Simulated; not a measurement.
# CuGe2: one candidate structure

Aim: relax CuGe2 from this start, AlB2 type (P6/mmm, No. 191), and see where it ends.

Computed with an electronic-structure code (DFT PBE, scalar-relativistic, plane waves, PAW, unless a step's input says otherwise).

## 1. The structure to begin with

The structure is hexagonal, space group P6/mmm (No. 191). The conventional cell has a = 3.644 Å, b = 3.644 Å, c = 3.935 Å, α = 90.00°, β = 90.00°, γ = 120.00°. Around Cu (site symmetry 6/mmm) lie 12 Ge at 2.88 Å. Ge (site symmetry -6m2) is surrounded by 3 Ge at 2.10 Å.

As a file:

```cif
data_structure
_symmetry_space_group_name_H-M 'P6/mmm'
_symmetry_Int_Tables_number 191
_cell_length_a 3.6442
_cell_length_b 3.6442
_cell_length_c 3.9348
_cell_angle_alpha 90.000
_cell_angle_beta 90.000
_cell_angle_gamma 120.000
_cell_volume 45.25
loop_
_atom_site_label
_atom_site_type_symbol
_atom_site_symmetry_multiplicity
_atom_site_Wyckoff_symbol
_atom_site_fract_x
_atom_site_fract_y
_atom_site_fract_z
_atom_site_occupancy
Cu1 Cu 1 a 0.00000 0.00000 0.00000 1
Ge1 Ge 2 d 0.33333 0.66667 0.50000 1
```

This is candidate A: AlB2 type (P6/mmm, No. 191).

## 2. Probe: one point at the start (candidate A)

input.yaml

```yaml
crystal:
  lattice:
    - [3.6441905422, 0.0, 0.0]
    - [-1.8220952711, 3.1559615858, 0.0]
    - [0.0, 0.0, 3.93475723]
  atoms:
    - { symbol: Cu, position: [0.0, 0.0, 0.0] }
    - { symbol: Ge, position: [0.3333333333, 0.6666666667, 0.5] }
    - { symbol: Ge, position: [0.6666666667, 0.3333333333, 0.5] }
basis:
  ecutwfc: 420
kpoints:
  mp_grid: { grid: [6, 6, 4] }
hamiltonian:
  xc: pbe
scf:
  occupations: { method: gaussian, width: 0.1 }
  lower_state_search: "off"
output:
  forces: true
  stress: true
  eigenvalues: true
```

Log, cut to the lines that bear on the results:

```text
[...]
SCF converged after 9 iterations
Free energy (F): -15211.122031 eV
[...]
E sigma→0 (E₀):  -15211.116101 eV
Entropy (-TS):   -0.011859 eV (-3.953 meV/atom)
Fermi energy:    14.188230 eV
[...]
--- Forces (eV/Å), atoms counted from 1 ---
  atom   1  Cu    -0.00000000    -0.00000000     0.00000000
  atom   2  Ge    -0.00000000     0.00000000     0.00000000
  atom   3  Ge    -0.00000000    -0.00000000    -0.00000000
[...]
--- Stress (GPa, compression-positive) ---
       58.813270      -0.000000       0.000000
       -0.000000      58.813270       0.000000
        0.000000       0.000000       3.982153
  P = ⅓ Tr σ = 40.5362 GPa (405.362 kbar)
--- Band table (eV; the first three rows and the last of 21) ---
[...]
```

Wall time 1.6 s (1 thread of an x86-64 CPU, shared host); peak memory 0.36 GiB.

The probe gives pressure 40.5 GPa, largest force 0.00 eV/Å, gap on this mesh none (metal). Stress or forces are large, so a loose relaxation on a coarse mesh comes first.

## 3. Rough relaxation on the coarse mesh (candidate A)

input.yaml: that of step 2 with these lines changed.

```diff
@@ -22 +22,6 @@
   eigenvalues: true
+relax:
+  adjacent_minimum: "off"
+  f_tol: 0.04
+  max_steps: 70
+  cell: { stress_tol: 0.4 }
```

Log:

```text
Warning: RAYON_NUM_THREADS=1 ignored (pool sized by the plan → 1); use --threads N
Engine: dft, x86_64-unknown-linux-gnu
Pseudopotentials: kind: paw
Pseudopotential: Cu, paw, valence charge 19, recommended cutoff 420 eV (normal), Cu.paw
Pseudopotential: Ge, paw, valence charge 14, recommended cutoff 420 eV (normal), Ge.paw
Functional definition: PBE
  parameter kappa = 0.804
  parameter beta = 0.06672455060314922
  exchange = pbe_x(kappa = kappa, mu = beta*pi^2/3)
  correlation = pbe_c(beta = beta)
Crystal: 3 atoms, lattice volume = 45.253 Å³
Basis set: ecut = 420 eV, 877 PW (Γ), exchange–correlation on 50×50×54 points (8 copies of the dense FFT grid, shifted against one another)
Bands: 29, of which v1, the nominal top of the filled ones, is band 24 counted from 1 (23 counted from 0)
Symmetry: 24 space group operations
Space group: P6/mmm (ITA 191), of the structure as read, at distance tolerance 3.6e-5 Å
k-points: 21 of 144
Non-local potential: Cu, projectors of the file, l = 0: 3, l = 1: 2, l = 2: 3, l = 3: 1
Non-local potential: Ge, projectors of the file, l = 0: 2, l = 1: 2, l = 2: 3, l = 3: 1
PAW form: soft (Blöchl's): semilocal exchange-correlation on the pseudo side does not see the compensation charge
PAW one-centre angular grid: Cu, 590 points (default); XC on 64 Gauss nodes
PAW one-centre angular grid: Ge, 590 points (default); XC on 64 Gauss nodes
Initial density: superposition of atomic densities (neutral atoms: chi_scale 0, normalization atom), corrected by the library's trained network
Initial wavefunctions: pseudopotential atomic-orbital guess
Functional: x = pbe(κ = 0.804, μ = 0.2195149727645171), c = pbe(β = 0.06672455060314922)
SCF iter   1: F=—  HF=-15211.134499 eV  |F-HF|=—  |Δ(HF+E_count)|=         —  Δρ=9.31e-3  dr2=5.80e-2  ethr=1.77e-3  ⟨swp⟩=5.5  Hψ=2305  notcnv=0
preconditioner: auto → Kerker (q_TF=auto, 2.746 Å⁻¹)  [metal: Δε(μ)=0.059 eV  Ē_g=20.126 eV  σ=0.100 eV  W_gap=0.32  n_scr=20 (ndim 8)  ℏωp=34.5 eV  f_vac=0.000  D(μ)=1.81/eV (n_scr^D=20)]
SCF iter   2: F=—  HF=-15211.130097 eV  |F-HF|=—  |Δ(HF+E_count)|=   4.40e-3  Δρ=7.95e-3  dr2=1.94e-2  ethr=1.23e-4  ⟨swp⟩=2.0  Hψ=999  notcnv=0  defer=15
SCF iter   3: F=—  HF=-15211.125609 eV  |F-HF|=—  |Δ(HF+E_count)|=   4.49e-3  Δρ=2.82e-3  dr2=1.14e-2  ethr=4.14e-5  ⟨swp⟩=2.0  Hψ=757  notcnv=0  defer=15
SCF iter   4: F=—  HF=-15211.122589 eV  |F-HF|=—  |Δ(HF+E_count)|=   3.02e-3  Δρ=1.52e-3  dr2=1.80e-3  ethr=2.42e-5  ⟨swp⟩=2.0  Hψ=709  notcnv=0  defer=15
SCF iter   5: F=—  HF=-15211.122052 eV  |F-HF|=—  |Δ(HF+E_count)|=   5.38e-4  Δρ=3.81e-4  dr2=7.66e-5  ethr=3.84e-6  ⟨swp⟩=2.0  Hψ=794  notcnv=0  defer=15
SCF iter   6: F=—  HF=-15211.122020 eV  |F-HF|=—  |Δ(HF+E_count)|=   3.19e-5  Δρ=1.64e-4  dr2=1.77e-5  ethr=1.63e-7  ⟨swp⟩=2.0  Hψ=1006  notcnv=0  defer=15
SCF iter   7: F=—  HF=-15211.122031 eV  |F-HF|=—  |Δ(HF+E_count)|=   1.12e-5  Δρ=8.55e-5  dr2=4.92e-6  ethr=3.78e-8  ⟨swp⟩=2.0  Hψ=997  notcnv=0  defer=15
SCF iter   8: F=—  HF=-15211.122031 eV  |F-HF|=—  |Δ(HF+E_count)|=   3.98e-7  Δρ=2.23e-5  dr2=3.01e-7  ethr=1.05e-8  ⟨swp⟩=2.4  Hψ=895  notcnv=0  defer=15
SCF iter   9: F=-15211.122031 eV  HF=-15211.122031 eV  |F-HF|=1.57e-9  |Δ(HF+E_count)|=   5.90e-8  Δρ=5.27e-6  dr2=1.10e-8  ethr=2.13e-10  ⟨swp⟩=7.2  Hψ=2303  notcnv=0
SCF 1 converged in 9 iterations: F = -15211.122031 eV  dr2 = 1.10e-8
relax step   1: F+E_penalty+E_count = -15211.12203060 eV  Δ(F+E_penalty+E_count) = +0.000e0 eV  max|allowed force component| = 8.635e-17 eV/Å  Δτ_max = 0.0000 Å  P = +40.536 GPa  Ω = 45.253 Å³  (9 SCF iters, dr2 threshold 1.00e-7 eV, accepted)
Crystal: 3 atoms, lattice volume = 49.871 Å³
Basis set: ecut = 420 eV, 961 PW (Γ), exchange–correlation on 50×50×54 points (8 copies of the dense FFT grid, shifted against one another)
Initial density: handed on by an earlier stage of this run
Initial wavefunctions: those handed on with the density
iter 1 solved again at ethr=2.70e-4 eV; its pass at ethr=3.10e-3 eV (dr2=1.27e-1 eV) is discarded
SCF iter   1: F=—  HF=-15212.389149 eV  |F-HF|=—  |Δ(HF+E_count)|=         —  Δρ=1.56e-2  dr2=1.27e-1  ethr=2.70e-4  ⟨swp⟩=1.0  Hψ=3437  notcnv=0
preconditioner: auto → Resta (q_TF=auto, 2.701 Å⁻¹)  ε∞=3.8  [insulator: Δε(μ)=0.250 eV  Ē_g=19.581 eV  σ=0.100 eV  W_gap=0.87  n_scr=20 (ndim 8)  ℏωp=32.8 eV  f_vac=0.000  D(μ)=0.81/eV (n_scr^D=2)  ε∞_Penn≈3.8]
SCF iter   2: F=—  HF=-15212.372694 eV  |F-HF|=—  |Δ(HF+E_count)|=   1.65e-2  Δρ=4.75e-3  dr2=1.71e-2  ethr=2.70e-4  ⟨swp⟩=2.0  Hψ=825  notcnv=0
SCF iter   3: F=—  HF=-15212.368902 eV  |F-HF|=—  |Δ(HF+E_count)|=   3.79e-3  Δρ=3.18e-3  dr2=6.28e-3  ethr=3.63e-5  ⟨swp⟩=2.0  Hψ=909  notcnv=0
SCF iter   4: F=—  HF=-15212.368041 eV  |F-HF|=—  |Δ(HF+E_count)|=   8.61e-4  Δρ=9.73e-4  dr2=3.14e-4  ethr=1.34e-5  ⟨swp⟩=2.0  Hψ=731  notcnv=0
SCF iter   5: F=—  HF=-15212.368063 eV  |F-HF|=—  |Δ(HF+E_count)|=   2.23e-5  Δρ=2.32e-4  dr2=2.10e-5  ethr=6.67e-7  ⟨swp⟩=2.0  Hψ=748  notcnv=0
SCF iter   6: F=—  HF=-15212.368040 eV  |F-HF|=—  |Δ(HF+E_count)|=   2.33e-5  Δρ=4.71e-5  dr2=9.67e-7  ethr=4.47e-8  ⟨swp⟩=2.0  Hψ=999  notcnv=0
SCF iter   7: F=—  HF=-15212.368040 eV  |F-HF|=—  |Δ(HF+E_count)|=   2.46e-7  Δρ=3.70e-5  dr2=6.47e-7  ethr=6.38e-10  ⟨swp⟩=8.1  Hψ=2996  notcnv=0
SCF iter   8: F=-15212.368039 eV  HF=-15212.368039 eV  |F-HF|=3.85e-8  |Δ(HF+E_count)|=   1.84e-7  Δρ=1.06e-5  dr2=5.32e-8  ethr=6.38e-10  ⟨swp⟩=3.0  Hψ=2326  notcnv=0
SCF 2 converged in 8 iterations: F = -15212.368039 eV  dr2 = 5.32e-8
relax step   2: F+E_penalty+E_count = -15212.36803945 eV  Δ(F+E_penalty+E_count) = -1.246e0 eV  max|allowed force component| = 2.776e-17 eV/Å  Δτ_max = 0.0000 Å  P = +19.464 GPa  Ω = 49.871 Å³  energy of the carried Pulay correction = -2.059e-3 eV  (8 SCF iters, dr2 threshold 3.00e-7 eV, accepted)
Crystal: 3 atoms, lattice volume = 52.837 Å³
Basis set: ecut = 420 eV, 1021 PW (Γ), exchange–correlation on 50×50×54 points (8 copies of the dense FFT grid, shifted against one another)
iter 1 solved again at ethr=1.11e-4 eV; its pass at ethr=3.10e-3 eV (dr2=5.22e-2 eV) is discarded
SCF iter   1: F=—  HF=-15213.043444 eV  |F-HF|=—  |Δ(HF+E_count)|=         —  Δρ=1.07e-2  dr2=5.15e-2  ethr=1.11e-4  ⟨swp⟩=1.0  Hψ=3551  notcnv=0
preconditioner: auto → Resta (q_TF=auto, 2.676 Å⁻¹)  ε∞=3.8  [insulator: Δε(μ)=0.152 eV  Ē_g=19.182 eV  σ=0.100 eV  W_gap=0.70  n_scr=20 (ndim 8)  ℏωp=31.9 eV  f_vac=0.000  D(μ)=1.60/eV (n_scr^D=8)  ε∞_Penn≈3.8]
SCF iter   2: F=—  HF=-15213.037687 eV  |F-HF|=—  |Δ(HF+E_count)|=   5.76e-3  Δρ=3.86e-3  dr2=8.39e-3  ethr=1.10e-4  ⟨swp⟩=2.0  Hψ=677  notcnv=0
SCF iter   3: F=—  HF=-15213.036249 eV  |F-HF|=—  |Δ(HF+E_count)|=   1.44e-3  Δρ=2.40e-3  dr2=2.46e-3  ethr=1.78e-5  ⟨swp⟩=2.0  Hψ=828  notcnv=0
SCF iter   4: F=—  HF=-15213.035855 eV  |F-HF|=—  |Δ(HF+E_count)|=   3.94e-4  Δρ=5.61e-4  dr2=1.17e-4  ethr=5.22e-6  ⟨swp⟩=2.0  Hψ=801  notcnv=0
SCF iter   5: F=—  HF=-15213.035814 eV  |F-HF|=—  |Δ(HF+E_count)|=   4.06e-5  Δρ=1.13e-4  dr2=4.84e-6  ethr=2.48e-7  ⟨swp⟩=2.0  Hψ=1029  notcnv=0
SCF iter   6: F=—  HF=-15213.035815 eV  |F-HF|=—  |Δ(HF+E_count)|=   8.11e-7  Δρ=3.54e-5  dr2=4.17e-7  ethr=1.03e-8  ⟨swp⟩=2.0  Hψ=1012  notcnv=0
SCF iter   7: F=-15213.035815 eV  HF=-15213.035815 eV  |F-HF|=2.09e-7  |Δ(HF+E_count)|=   1.17e-9  Δρ=1.89e-5  dr2=1.32e-7  ethr=6.38e-10  ⟨swp⟩=6.7  Hψ=2773  notcnv=0
SCF 3 converged in 7 iterations: F = -15213.035815 eV  dr2 = 1.32e-7
relax step   3: F+E_penalty+E_count = -15213.03581498 eV  Δ(F+E_penalty+E_count) = -6.678e-1 eV  max|allowed force component| = 4.202e-17 eV/Å  Δτ_max = 0.0000 Å  P = +7.992 GPa  Ω = 52.837 Å³  energy of the carried Pulay correction = -3.255e-3 eV  (7 SCF iters, dr2 threshold 3.00e-7 eV, accepted)
[... from here on, the SCF cycles and remarks between the steps are left out ...]
relax step   4: F+E_penalty+E_count = -15213.31948022 eV  Δ(F+E_penalty+E_count) = -2.837e-1 eV  max|allowed force component| = 2.591e-16 eV/Å  Δτ_max = 0.0000 Å  P = +2.675 GPa  Ω = 53.935 Å³  energy of the carried Pulay correction = -3.653e-3 eV  (6 SCF iters, dr2 threshold 3.00e-7 eV, accepted)
relax step   5: F+E_penalty+E_count = -15213.45396675 eV  Δ(F+E_penalty+E_count) = -1.345e-1 eV  max|allowed force component| = 1.110e-16 eV/Å  Δτ_max = 0.0000 Å  P = +0.145 GPa  Ω = 53.475 Å³  energy of the carried Pulay correction = -3.438e-3 eV  (7 SCF iters, dr2 threshold 3.00e-7 eV, accepted)
relax step   6: F+E_penalty+E_count = -15213.57483385 eV  Δ(F+E_penalty+E_count) = -1.209e-1 eV  max|allowed force component| = 6.908e-16 eV/Å  Δτ_max = 0.0000 Å  P = -1.263 GPa  Ω = 51.960 Å³  energy of the carried Pulay correction = -2.799e-3 eV  (6 SCF iters, dr2 threshold 3.00e-7 eV, accepted)
relax step   7: F+E_penalty+E_count = -15213.58938008 eV  Δ(F+E_penalty+E_count) = -1.455e-2 eV  max|allowed force component| = 3.886e-16 eV/Å  Δτ_max = 0.0000 Å  P = +0.747 GPa  Ω = 50.680 Å³  energy of the carried Pulay correction = -2.264e-3 eV  (7 SCF iters, dr2 threshold 3.00e-7 eV, accepted)
relax step   8: F+E_penalty+E_count = -15213.58354404 eV  Δ(F+E_penalty+E_count) = +5.836e-3 eV  max|allowed force component| = 4.564e-16 eV/Å  Δτ_max = 0.0000 Å  P = -0.262 GPa  Ω = 49.231 Å³  energy of the carried Pulay correction = -1.618e-3 eV  (6 SCF iters, dr2 threshold 3.00e-7 eV, rejected (line search))
relax step   9: F+E_penalty+E_count = -15213.60756735 eV  Δ(F+E_penalty+E_count) = -1.819e-2 eV  max|allowed force component| = 1.419e-16 eV/Å  Δτ_max = 0.0000 Å  P = -0.201 GPa  Ω = 50.174 Å³  energy of the carried Pulay correction = -2.037e-3 eV  (9 SCF iters, accepted)
relax step  10: F+E_penalty+E_count = -15213.60784520 eV  Δ(F+E_penalty+E_count) = -2.778e-4 eV  max|allowed force component| = 2.961e-16 eV/Å  Δτ_max = 0.0000 Å  P = +0.001 GPa  Ω = 50.011 Å³  energy of the carried Pulay correction = -1.967e-3 eV  (6 SCF iters, dr2 threshold 3.00e-7 eV, accepted)
relax step  11: F+E_penalty+E_count = -15213.74187017 eV  Δ(F+E_penalty+E_count) = -1.340e-1 eV  max|allowed force component| = 3.022e-16 eV/Å  Δτ_max = 0.0000 Å  P = +4.332 GPa  Ω = 50.011 Å³  stress off target by 6.33e0 GPa  SCF on the basis re-selected at this cell (its energy is not comparable with the rows above)  (9 SCF iters)
relax step  12: F+E_penalty+E_count = -15213.78380264 eV  Δ(F+E_penalty+E_count) = -4.193e-2 eV  max|allowed force component| = 3.331e-16 eV/Å  Δτ_max = 0.0000 Å  P = +1.297 GPa  Ω = 51.519 Å³  energy of the carried Pulay correction = -6.280e-4 eV  (6 SCF iters, dr2 threshold 3.00e-7 eV, accepted)
relax step  13: F+E_penalty+E_count = -15213.78790325 eV  Δ(F+E_penalty+E_count) = -4.101e-3 eV  max|allowed force component| = 4.071e-16 eV/Å  Δτ_max = 0.0000 Å  P = -0.146 GPa  Ω = 52.377 Å³  energy of the carried Pulay correction = -1.085e-3 eV  (6 SCF iters, dr2 threshold 3.00e-7 eV, accepted)
iter 1 solved again at ethr=6.02e-8 eV; its pass at ethr=3.10e-3 eV (dr2=2.83e-5 eV) is discarded
SCF iter   1: F=—  HF=-15213.784372 eV  |F-HF|=—  |Δ(HF+E_count)|=         —  Δρ=1.37e-3  dr2=2.13e-5  ethr=6.02e-8  ⟨swp⟩=3.0  Hψ=3665  notcnv=0
preconditioner: auto → Resta (q_TF=auto, 2.679 Å⁻¹)  ε∞=3.9  [insulator: Δε(μ)=0.149 eV  Ē_g=18.802 eV  σ=0.100 eV  W_gap=0.56  n_scr=20 (ndim 8)  ℏωp=32.0 eV  f_vac=0.000  D(μ)=2.10/eV (n_scr^D=20)  ε∞_Penn≈3.9]
SCF iter   2: F=—  HF=-15213.787579 eV  |F-HF|=—  |Δ(HF+E_count)|=   3.21e-3  Δρ=6.94e-4  dr2=5.39e-6  ethr=4.53e-8  ⟨swp⟩=2.0  Hψ=698  notcnv=0
SCF iter   3: F=—  HF=-15213.788640 eV  |F-HF|=—  |Δ(HF+E_count)|=   1.06e-3  Δρ=2.52e-5  dr2=1.20e-7  ethr=1.15e-8  ⟨swp⟩=1.8  Hψ=662  notcnv=0
SCF iter   4: F=—  HF=-15213.788639 eV  |F-HF|=—  |Δ(HF+E_count)|=   9.59e-7  Δρ=4.38e-6  dr2=1.88e-9  ethr=2.55e-10  ⟨swp⟩=2.0  Hψ=1061  notcnv=0
iter 5 did not close the SCF: its close was put off for the readings that it lacked (scf_convergence_deferred on its scf_iter line)
SCF iter   5: F=-15213.788639 eV  HF=-15213.788639 eV  |F-HF|=1.47e-10  |Δ(HF+E_count)|=   2.58e-8  Δρ=9.76e-7  dr2=2.77e-10  ethr=4.00e-12  ⟨swp⟩=2.0  Hψ=749  notcnv=0
SCF iter   6: F=-15213.788639 eV  HF=-15213.788639 eV  |F-HF|=5.82e-11  |Δ(HF+E_count)|=  1.87e-10  Δρ=4.43e-7  dr2=8.38e-11  ethr=1.00e-12  ⟨swp⟩=2.0  Hψ=1875  notcnv=0
SCF 14 converged in 6 iterations: F = -15213.788639 eV  dr2 = 8.38e-11
relax step  14: F+E_penalty+E_count = -15213.78863947 eV  Δ(F+E_penalty+E_count) = -7.362e-4 eV  max|allowed force component| = 4.564e-16 eV/Å  Δτ_max = 0.0000 Å  P = -0.191 GPa  Ω = 52.377 Å³  stress off target by 2.73e-1 GPa  SCF on the basis re-selected at this cell (its energy is not comparable with the rows above)  (6 SCF iters)
basis re-selected at this cell: Δ(F+E_penalty+E_count) = -7.362e-4 eV, ΔP = -0.045 GPa vs the last step (what re-selecting the basis moved, of the pressure what is left beyond the Pulay correction that the steps carried, after the strain that the cell walked since its last selection, with what the two solves' SCF thresholds leave and, on support functions, any second-order correction that the steps lacked; it is no measure of the basis error at this ecutwfc). This SCF's stress stands 2.73e-1 GPa from its target on what of the cell is left free (relax.cell.stress_tol is 4.00e-1 GPa) and its largest allowed force component is 4.56e-16 eV/Å (relax.f_tol is 4.00e-2 eV/Å): within both
SCF converged after 6 iterations
Free energy (F): -15213.788639 eV
Harris-Foulkes:  -15213.788639 eV  (|F-HF|=5.82e-11)
Internal energy: -15213.778157 eV  (E = F + TS)
E sigma→0 (E₀):  -15213.783398 eV
Entropy (-TS):   -0.010482 eV (-3.494 meV/atom)
Fermi energy:    11.706822 eV
--- Per-component energies (eV) ---
  E_band       = -663.807375
  E_kinetic    = 520.336047
  E_local      = -9042.528441  (includes V_loc(G=0)·N_el)
  E_nonlocal   = 1230.803997
  E_hartree    = 3976.084150
  E_xc         = -238.823287
  E_vxc        = -242.056931  (∫ρ·V_xc dr)
  E_paw        = -5705.214831  (= ΣΔE_a)
  E_vpaw       = -1082.532182  (= ΣTr[D̂ρ^β])
  E_aug_tail   = 0.000937  (compensation charges beyond the density's cutoff)
  E_ewald      = -5954.436729
  E_smearing   = -0.010482  (= −TS)
  E_closure    = 0.000000  (closes the sum)
  Σ components = -15213.788639   (vs F -15213.788639, Δ=0.00e0)
--- Forces (eV/Å), atoms counted from 1 ---
  atom   1  Cu     0.00000000    -0.00000000     0.00000000
  atom   2  Ge    -0.00000000     0.00000000    -0.00000000
  atom   3  Ge     0.00000000    -0.00000000     0.00000000
  max |Σ_I F_I| component: 1.85e-17 eV/Å
--- Stress (GPa, compression-positive) ---
       -0.272782       0.000000      -0.000000
        0.000000      -0.272782       0.000000
       -0.000000       0.000000      -0.027288
  P = ⅓ Tr σ = -0.1910 GPa (-1.910 kbar)
--- Band table (eV; the first three rows and the last of 21) ---
  k-point 0: bands = ["-100.7110", "-58.1161", "-58.1161", "-58.0801", "-13.1460", "-13.0913", "-13.0913", "-13.0566", "-13.0566", "-13.0082", "-12.9988", "-12.9988", "-12.9797", "-12.9797", "-0.9410", "7.2327", "7.7460", "7.7460", "8.5990", "9.2809", "9.2809", "10.6299", "10.6299", "11.5370", "11.5370", "12.8872", "14.2825", "18.8754", "20.4118"]
  k-point 1: bands = ["-100.7109", "-58.1159", "-58.1159", "-58.0828", "-13.1144", "-13.0902", "-13.0902", "-13.0710", "-13.0710", "-12.9978", "-12.9978", "-12.9889", "-12.9889", "-12.9719", "-0.0773", "8.1016", "8.2988", "8.2988", "8.3045", "8.8631", "8.8631", "9.8079", "10.6562", "10.6562", "12.9195", "12.9195", "14.0320", "16.2669", "20.7135"]
  k-point 2: bands = ["-100.7108", "-58.1158", "-58.1158", "-58.0856", "-13.0885", "-13.0885", "-13.0858", "-13.0858", "-13.0829", "-12.9989", "-12.9989", "-12.9958", "-12.9958", "-12.9355", "1.4440", "5.4127", "8.5927", "8.5927", "8.9843", "8.9843", "9.7765", "9.8310", "10.7002", "10.7002", "12.7112", "15.5721", "15.5721", "15.8349", "17.0425"]
  k-point 20: bands = ["-100.7107", "-58.1157", "-58.1157", "-58.0856", "-13.1784", "-13.1009", "-13.1009", "-13.0997", "-13.0434", "-13.0434", "-12.9865", "-12.9471", "-12.9471", "-12.8990", "3.7938", "3.7938", "7.6508", "7.9343", "7.9343", "9.2113", "9.2763", "9.2763", "9.5994", "9.5994", "11.5731", "16.0846", "16.0846", "16.4618", "19.4046"]
--- Relaxed structure (12 steps of the walk, 11 accepted, 2 SCFs on fresh bases) ---
  F+E_penalty+E_count = -15213.78863947 eV   max|allowed force component| = 4.564e-16 eV/Å   (the final SCF, on the basis selected at the relaxed cell)
  cell:  # Å, volume = 52.3765 Å³
    - [4.438282510641792, -1.1817054459166652e-33, -2.8065504340520795e-33]
    - [-2.219141255320896, 3.8436654033879702, 1.516984876576512e-33]
    - [-2.6050192727561225e-33, 1.4176975634046936e-34, 3.0702675669749726]
  atoms:
    - { symbol: Cu, position: [-3.5040466360123974e-34, -6.44154244957673e-35, -3.399069553952922e-35] }
    - { symbol: Ge, position: [0.3333333333333333, 0.6666666666666666, 0.5] }
    - { symbol: Ge, position: [0.6666666666666666, 0.3333333333333333, 0.5] }
```

Wall time 27 s (1 thread of an x86-64 CPU, shared host); peak memory 0.39 GiB.

The steps of the relaxation:

| step | E - E(step 1) (eV/cell) | largest force component (eV/Å) | pressure (GPa) | volume (Å³) |
| --- | --- | --- | --- | --- |
| 1 | 0.0000 | 0.0000 | 40.54 | 45.25 |
| 2 | -1.2460 | 0.0000 | 19.46 | 49.87 |
| 3 | -1.9138 | 0.0000 | 7.99 | 52.84 |
| 4 | -2.1974 | 0.0000 | 2.67 | 53.94 |
| 5 | -2.3319 | 0.0000 | 0.15 | 53.47 |
| 6 | -2.4528 | 0.0000 | -1.26 | 51.96 |
| 7 | -2.4673 | 0.0000 | 0.75 | 50.68 |
| 8 | -2.4615 | 0.0000 | -0.26 | 49.23 |
| 9 | -2.4855 | 0.0000 | -0.20 | 50.17 |
| 10 | -2.4858 | 0.0000 | 0.00 | 50.01 |
| 11 | -2.6198 | 0.0000 | 4.33 | 50.01 |
| 12 | -2.6618 | 0.0000 | 1.30 | 51.52 |
| 13 | -2.6659 | 0.0000 | -0.15 | 52.38 |
| 14 | -2.6666 | 0.0000 | -0.19 | 52.38 |

Step 1 is the start. Steps 11, 14 each repeat the geometry before them on a plane-wave basis chosen anew, so the energy can jump there without any move. The walk judges its steps with a correction for the finite basis (Pulay term) that this column leaves out, so accepted steps can climb here and lower ones be refused.

|  | before | after | change |
| --- | --- | --- | --- |
| a (Å) | 3.644 | 4.438 | +21.8 % |
| b (Å) | 3.644 | 4.438 | +21.8 % |
| c (Å) | 3.935 | 3.070 | -22.0 % |
| volume (Å³/atom) | 15.08 | 17.46 | +15.7 % |
| shortest distance (Å) | 2.104 | 2.562 | +21.8 % |
| space group (0.01 Å) | P6/mmm | P6/mmm | same |

Forces and stress were held to the start's 24 operations: a distortion of lower symmetry was not tested.

(Part 1 of 3 ends here.)
